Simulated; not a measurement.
# Cd2TeS: one candidate of a structure search

Aim: relax a trial structure of Cd2TeS and see where it ends.

Program: an electronic-structure code. Level of theory: DFT PBE, scalar-relativistic, plane waves, PAW. These are calculated values, not measurements.

## 1. The structure to begin with

Symmetry: P4/mmm, No. 123, tetragonal system. Conventional cell: a = 4.267 Å, b = 4.267 Å, c = 7.048 Å, α = 90.00°, β = 90.00°, γ = 90.00°. Around Cd (site symmetry 4mm) lie 1 Te at 1.75 Å and 1 S at 1.77 Å. Around Te (site symmetry 4/mmm) lie 2 Cd at 1.75 Å. S (site symmetry 4/mmm) is surrounded by 2 Cd at 1.77 Å.

As a file:

```
Cd Te S
1.0
     4.26720    0.00000    0.00000
     0.00000    4.26720    0.00000
     0.00000    0.00000    7.04815
Cd Te S
2 1 1
Direct
  0.00000 0.00000 0.75162
  0.00000 0.00000 0.24838
  0.00000 0.00000 0.00000
  0.00000 0.00000 0.50000
```

The cell is invented: random cell by space group and Wyckoff sites (P4/mmm, No. 123). The dimensions are guesses.

## 2. A first look at the guess

input.yaml

```yaml
crystal:
  lattice:
    - [4.26720136, 0.0, 0.0]
    - [0.0, 4.26720136, 0.0]
    - [0.0, 0.0, 7.04814625]
  atoms:
    - { symbol: Cd, position: [0.0, 0.0, 0.75162218] }
    - { symbol: Cd, position: [0.0, 0.0, 0.24837782] }
    - { symbol: Te, position: [0.0, 0.0, 0.0] }
    - { symbol: S, position: [0.0, 0.0, 0.5] }
basis:
  ecutwfc: 420
kpoints:
  mp_grid: { grid: [4, 4, 4] }
hamiltonian:
  xc: pbe
scf:
  occupations: { method: gaussian, width: 0.1 }
  lower_state_search: "off"
output:
  forces: true
  stress: true
  eigenvalues: true
```

Started as:

```sh
dft run input.yaml --threads 1 --pin off --max-ram 2560MiB --backend cpu --events-out ev --progress --plain --runs-dir out
```

Standard output, cut to the lines that bear on the results:

```text
[...]
SCF converged after 7 iterations
Free energy (F): -24356.531331 eV
[...]
E sigma→0 (E₀):  -24356.531318 eV
Entropy (-TS):   -0.000026 eV (-0.007 meV/atom)
Fermi energy:    7.624911 eV
[...]
--- Forces (eV/Å), atoms counted from 1 ---
  atom   1  Cd     0.00000000     0.00000000   -28.79173294
  atom   2  Cd     0.00000000     0.00000000    28.79173294
  atom   3  Te     0.00000000     0.00000000     0.00000000
  atom   4  S     -0.00000000    -0.00000000     0.00000000
[...]
--- Stress (GPa, compression-positive) ---
        1.810959       0.000000       0.000000
        0.000000       1.810959       0.000000
        0.000000       0.000000     341.931910
  P = ⅓ Tr σ = 115.1846 GPa (1151.846 kbar)
--- Band table (eV; the first three rows and the last of 18) ---
[...]
```

It took 1.8 s on 1 thread of AMD EPYC 9R45 (Zen 5), shared host; peak memory 0.43 GiB.

Read-out: pressure 115.2 GPa, largest force 28.79 eV/Å, gap on this mesh 0.44 eV. A cheap, loose relaxation comes first.

(Continued in part 2 of 4.)
